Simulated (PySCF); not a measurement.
**[Si2PNH7]− (SMILES N[SiH2][P-][SiH3]): HF/6-311+G(d,p)**

Aim: the vertical singlet–triplet gap of [Si2PNH7]− at HF/6-311+G**, from 2 runs. Input form: a Python script.

The calculation is run with PySCF 2.14.0.

**1. The structure to begin with**

[Si2PNH7]− has 11 atoms, charge -1, and is taken as a singlet. SMILES: `N[SiH2][P-][SiH3]`. The shape is that of a GFN2-xTB optimisation. This is one conformer, not always the lowest.

Bond lengths: N1–Si2 1.755 Å, Si2–P3 2.166 Å, P3–Si4 2.156 Å, N1–H5 1.008 Å, N1–H6 1.009 Å, Si2–H7 1.471 Å, Si2–H8 1.488 Å, Si4–H9 1.487 Å, Si4–H10 1.480 Å, Si4–H11 1.469 Å. Some angles: N1–Si2–P3 114.7°, Si2–P3–Si4 98.0°, N1–Si2–H7 103.8°, N1–Si2–H8 106.4°, P3–Si2–H7 110.8°, P3–Si2–H8 115.3°, Si2–N1–H5 113.1°, Si2–N1–H6 115.5°, P3–Si4–H9 117.0°, P3–Si4–H10 117.0°.

**2. The energy at HF/6-311+G(d,p)**

job.py

```python
from pyscf import gto, scf

molecule = gto.M(
    atom='''
N     -0.593480     1.797300    -0.060830
Si    -0.277860     0.692160     1.265340
P      1.445120    -0.589160     0.983000
Si     0.818070    -1.532980    -0.851510
H     -0.173630     1.502720    -0.929070
H     -1.566390     2.005060    -0.231820
H     -0.085940     1.579030     2.423040
H     -1.557930    -0.016060     1.535960
H      0.716210    -0.666550    -2.055520
H     -0.505120    -2.196010    -0.847260
H      1.780950    -2.575500    -1.231320
''',
    charge=-1,
    max_memory=1860,
    basis='6-311+g**',
    verbose=3,
    spin=0,
)

mf = scf.RHF(molecule)
mf.conv_tol = 1e-10
mf.kernel()
if not mf.converged:
    mf = mf.newton().run(mf.mo_coeff, mf.mo_occ)

energy = mf.e_tot
print(f'total energy: {energy:.8f} hartree')
```

Started as:

```sh
$ OMP_NUM_THREADS=1 python job.py
```

Output:

```text
converged SCF energy = -977.214256402158
total energy: -977.21425640 hartree
```

Wall time 10 s (1 thread of Intel Xeon Platinum 8259CL at 2.50GHz (Skylake/Cascade Lake), shared host); peak memory 0.64 GiB.

**3. The triplet, same level**

job.py

```python
from pyscf import gto, scf

system = gto.Mole()
system.atom = '''
N       -0.593480       1.797300      -0.060830
Si      -0.277860       0.692160       1.265340
P        1.445120      -0.589160       0.983000
Si       0.818070      -1.532980      -0.851510
H       -0.173630       1.502720      -0.929070
H       -1.566390       2.005060      -0.231820
H       -0.085940       1.579030       2.423040
H       -1.557930      -0.016060       1.535960
H        0.716210      -0.666550      -2.055520
H       -0.505120      -2.196010      -0.847260
H        1.780950      -2.575500      -1.231320
'''
system.verbose = 4
system.charge = -1
system.max_memory = 1860
system.basis = '6-311+g**'
system.spin = 2
system.build()

mf = scf.UHF(system)
mf.conv_tol = 1e-10
mf.kernel()
if not mf.converged:
    mf = mf.newton().run(mf.mo_coeff, mf.mo_occ)

etot = mf.e_tot
print(f'total energy: {etot:.8f} hartree')
```

Started as:

```sh
$ OMP_NUM_THREADS=1 python job.py
```

Output:

```text
PySCF version 2.14.0

[INPUT] num. atoms = 11
[INPUT] num. electrons = 58
[INPUT] charge = -1
[INPUT] spin (= nelec alpha-beta = 2S) = 2
[INPUT] symmetry False subgroup None
[INPUT] Mole.unit = angstrom
[INPUT] Symbol           X                Y                Z      unit          X                Y                Z       unit  Magmom
[INPUT]  1 N     -0.593480000000   1.797300000000  -0.060830000000 AA   -1.121514660407   3.396404763681  -0.114952040157 Bohr   0.0
[INPUT]  2 Si    -0.277860000000   0.692160000000   1.265340000000 AA   -0.525079300972   1.307992834379   2.391146054457 Bohr   0.0
[INPUT]  3 P      1.445120000000  -0.589160000000   0.983000000000 AA    2.730881017131  -1.113351043549   1.857600780447 Bohr   0.0
[INPUT]  4 Si     0.818070000000  -1.532980000000  -0.851510000000 AA    1.545928250723  -2.896912354436  -1.609120692328 Bohr   0.0
[INPUT]  5 H     -0.173630000000   1.502720000000  -0.929070000000 AA   -0.328113147008   2.839729241906  -1.755687850550 Bohr   0.0
[INPUT]  6 H     -1.566390000000   2.005060000000  -0.231820000000 AA   -2.960048104257   3.789014263320  -0.438076310197 Bohr   0.0
[INPUT]  7 H     -0.085940000000   1.579030000000   2.423040000000 AA   -0.162403063145   2.983934242472   4.578881988866 Bohr   0.0
[INPUT]  8 H     -1.557930000000  -0.016060000000   1.535960000000 AA   -2.944061021244  -0.030349001561   2.902543738287 Bohr   0.0
[INPUT]  9 H      0.716210000000  -0.666550000000  -2.055520000000 AA    1.353440747675  -1.259596948329  -3.884369843566 Bohr   0.0
[INPUT] 10 H     -0.505120000000  -2.196010000000  -0.847260000000 AA   -0.954538460040  -4.149857466806  -1.601089356299 Bohr   0.0
[INPUT] 11 H      1.780950000000  -2.575500000000  -1.231320000000 AA    3.365507741544  -4.866989633817  -2.326857571699 Bohr   0.0

nuclear repulsion = 273.280156766856
number of shells = 80
number of NR pGTOs = 238
number of NR cGTOs = 154
basis = 6-311+g**
ecp = {}

******** <class 'pyscf.scf.uhf.UHF'> ********
method = UHF
initial guess = minao
damping factor = 0
level_shift factor = 0
DIIS = <class 'pyscf.scf.diis.CDIIS'>
diis_start_cycle = 1
diis_space = 8
diis_damp = 0
SCF conv_tol = 1e-10
SCF conv_tol_grad = None
SCF max_cycles = 50
direct_scf = True
direct_scf_tol = 1e-13
number electrons alpha = 30  beta = 28
Set gradient conv threshold to 1e-05
init E= -977.16994510983
[... the frontier-level lines of each cycle are left out ...]


cycle= 1 E= -977.030954585867  delta_E= 0.139  |g|= 0.277  |ddm|= 12.5
cycle= 2 E= -977.091012086455  delta_E= -0.0601  |g|= 0.124  |ddm|= 2.18
cycle= 3 E= -977.102347045964  delta_E= -0.0113  |g|= 0.0499  |ddm|= 0.883
cycle= 4 E= -977.106102031147  delta_E= -0.00375  |g|= 0.0149  |ddm|= 1.03
cycle= 5 E= -977.106979660745  delta_E= -0.000878  |g|= 0.00781  |ddm|= 0.703
cycle= 6 E= -977.107507873719  delta_E= -0.000528  |g|= 0.00466  |ddm|= 0.728
cycle= 7 E= -977.107832207857  delta_E= -0.000324  |g|= 0.00299  |ddm|= 0.732
cycle= 8 E= -977.108022039598  delta_E= -0.00019  |g|= 0.00224  |ddm|= 0.734
cycle= 9 E= -977.108160906403  delta_E= -0.000139  |g|= 0.00187  |ddm|= 0.874
cycle= 10 E= -977.108266918926  delta_E= -0.000106  |g|= 0.00167  |ddm|= 0.94
cycle= 11 E= -977.108365950183  delta_E= -9.9e-05  |g|= 0.00157  |ddm|= 1.04
cycle= 12 E= -977.108474789222  delta_E= -0.000109  |g|= 0.00148  |ddm|= 1.26
cycle= 13 E= -977.108591737909  delta_E= -0.000117  |g|= 0.00136  |ddm|= 1.48
cycle= 14 E= -977.108760412737  delta_E= -0.000169  |g|= 0.00107  |ddm|= 2.53
cycle= 15 E= -977.108843762679  delta_E= -8.33e-05  |g|= 0.000788  |ddm|= 1.73
cycle= 16 E= -977.108877468696  delta_E= -3.37e-05  |g|= 0.000676  |ddm|= 0.997
cycle= 17 E= -977.108891722072  delta_E= -1.43e-05  |g|= 0.00112  |ddm|= 1.73
cycle= 18 E= -977.108894677935  delta_E= -2.96e-06  |g|= 0.000419  |ddm|= 0.924
cycle= 19 E= -977.108898719874  delta_E= -4.04e-06  |g|= 0.000242  |ddm|= 0.674
cycle= 20 E= -977.108898980389  delta_E= -2.61e-07  |g|= 0.000218  |ddm|= 0.0711
cycle= 21 E= -977.108899260811  delta_E= -2.8e-07  |g|= 8.95e-05  |ddm|= 0.0763
cycle= 22 E= -977.108899322372  delta_E= -6.16e-08  |g|= 2.9e-05  |ddm|= 0.0616
cycle= 23 E= -977.10889934124  delta_E= -1.89e-08  |g|= 1.64e-05  |ddm|= 0.0171
cycle= 24 E= -977.108899347679  delta_E= -6.44e-09  |g|= 1.08e-05  |ddm|= 0.00554
cycle= 25 E= -977.108899350802  delta_E= -3.12e-09  |g|= 6.57e-06  |ddm|= 0.00365
cycle= 26 E= -977.108899352119  delta_E= -1.32e-09  |g|= 3.27e-06  |ddm|= 0.00343
cycle= 27 E= -977.108899352337  delta_E= -2.18e-10  |g|= 2.08e-06  |ddm|= 0.00219
cycle= 28 E= -977.108899352418  delta_E= -8.14e-11  |g|= 1.34e-06  |ddm|= 0.0018
Extra cycle  E= -977.108899352438  delta_E= -1.96e-11  |g|= 1.14e-06  |ddm|= 0.000361
converged SCF energy = -977.108899352438  <S^2> = 2.0119717  2S+1 = 3.0079705
total energy: -977.10889935 hartree
```

Run time: 34 s. Hardware: 1 thread of Intel Xeon Platinum 8259CL at 2.50GHz (Skylake/Cascade Lake), shared host; peak memory 0.64 GiB.

**4. Outcome**

At HF/6-311+G**:

| quantity | value |
| --- | --- |
| singlet: total energy | -977.21426 Eh |
| singlet: HOMO energy | -2.71 eV |
| singlet: LUMO energy | 4.60 eV |
| singlet: HOMO–LUMO gap (to an unbound level, set by the basis) | 7.31 eV |
| triplet: total energy | -977.10890 Eh |
| triplet: HOMO energy (highest over α and β) | 1.37 eV |
| triplet: LUMO energy (lowest over α and β) | 2.80 eV |
| triplet: ⟨S²⟩ | 2.012 |
| vertical energy of the triplet above the singlet | 2.867 eV |

At this shape the triplet lies 2.87 eV (66 kcal/mol) above the singlet. Its highest level lies above zero, so the electron may be held by the basis, which then sets this gap. Mulliken charges (singlet) run from -0.78 on N1 to +0.69 on Si2; in a basis this large or diffuse they mean little. Mulliken charges (triplet) run from -0.51 on N1 to +0.24 on H5; in a basis this large or diffuse they mean little. The HOMO (triplet) lies at positive energy, 1.37 eV: the electron is unbound at this level or held by a compact basis; values depend on the basis.
